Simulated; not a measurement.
Write a Python script for the program's Python interface that makes energies of removing a hydrogen of C₂H₅FSSi, SMILES C=C(F)[SiH2]S. Use (for the species named): CAM-B3LYP, def2-TZVP basis, multiplicity 1.

```yaml
atoms:
  - { symbol: C, position_ang: [-0.8135, 0.6955, 1.3384] }
  - { symbol: C, position_ang: [0.1300, -0.0124, 0.8357] }
  - { symbol: F, position_ang: [1.2237, -0.1117, 1.5734] }
  - { symbol: Si, position_ang: [0.1931, -0.8986, -0.7702] }
  - { symbol: S, position_ang: [0.2717, 0.5280, -2.3660] }
  - { symbol: H, position_ang: [-0.7462, 1.2483, 2.2862] }
  - { symbol: H, position_ang: [-1.7724, 0.8919, 0.8030] }
  - { symbol: H, position_ang: [1.3124, -1.8183, -0.8840] }
  - { symbol: H, position_ang: [-1.1434, -1.6486, -0.8993] }
  - { symbol: H, position_ang: [1.4279, 1.0748, -1.9142] }
```

`bde_c2h5fssi.py`:
```python
import dft as az


def energy(molecule, charge=0, unpaired=0):
    calc = molecule.calculation().basis(gaussian="def2-TZVP").functional("CAM-B3LYP")
    if charge:
        calc = calc.charge(charge)
    if unpaired:
        calc = calc.spin("collinear", total=unpaired)
    return calc.run(threads=1).report["free_energy_ev"]

def without(molecule, index):
    rest = az.Crystal.molecule()
    for i, site in enumerate(molecule.cartesian_sites):
        if i != index:
            rest = rest.atom(site.symbol, site.position_ang)
    return rest

molecule = (
    az.Crystal.molecule()
    .atom("C", (-0.8135, 0.6955, 1.3384))
    .atom("C", (0.13, -0.0124, 0.8357))
    .atom("F", (1.2237, -0.1117, 1.5734))
    .atom("Si", (0.1931, -0.8986, -0.7702))
    .atom("S", (0.2717, 0.528, -2.366))
    .atom("H", (-0.7462, 1.2483, 2.2862))
    .atom("H", (-1.7724, 0.8919, 0.803))
    .atom("H", (1.3124, -1.8183, -0.884))
    .atom("H", (-1.1434, -1.6486, -0.8993))
    .atom("H", (1.4279, 1.0748, -1.9142))
)

whole = energy(molecule, 0)
hydrogen = energy(az.Crystal.molecule().atom("H", (0, 0, 0)), 0, 1)
print(f"E(molecule) = {whole:.5f} eV, E(H) = {hydrogen:.5f} eV")
for index in [6, 8, 9]:
    radical = energy(without(molecule, index), 0, 1)
    print(f"H{index}: homolysis {23.060548 * (radical + hydrogen - whole):.1f} kcal/mol")
    anion = energy(without(molecule, index), -1)
    print(f"H{index}: loss of a proton {23.060548 * (anion - whole):.1f} kcal/mol")
```

Output of `python bde_c2h5fssi.py`:
```text
E(molecule) = -23586.26182 eV, E(H) = -13.57334 eV
H6: homolysis 121.0 kcal/mol
H6: loss of a proton 401.4 kcal/mol
H8: homolysis 94.6 kcal/mol
H8: loss of a proton 379.5 kcal/mol
H9: homolysis 91.5 kcal/mol
H9: loss of a proton 342.3 kcal/mol
```

Caveats:
- Total energies depend on the basis set; only differences at equal settings carry meaning.
- The geometry is a force-field or estimated start, not a minimum of this method, and the basis set is short of its limit. All parts are taken at fixed geometry, without zero-point energy.
- Anions want diffuse functions, which this basis lacks.
- It ran for 2.1 min on 1 thread of Arm Neoverse V1, on a shared host, peak memory 0.95 GiB.
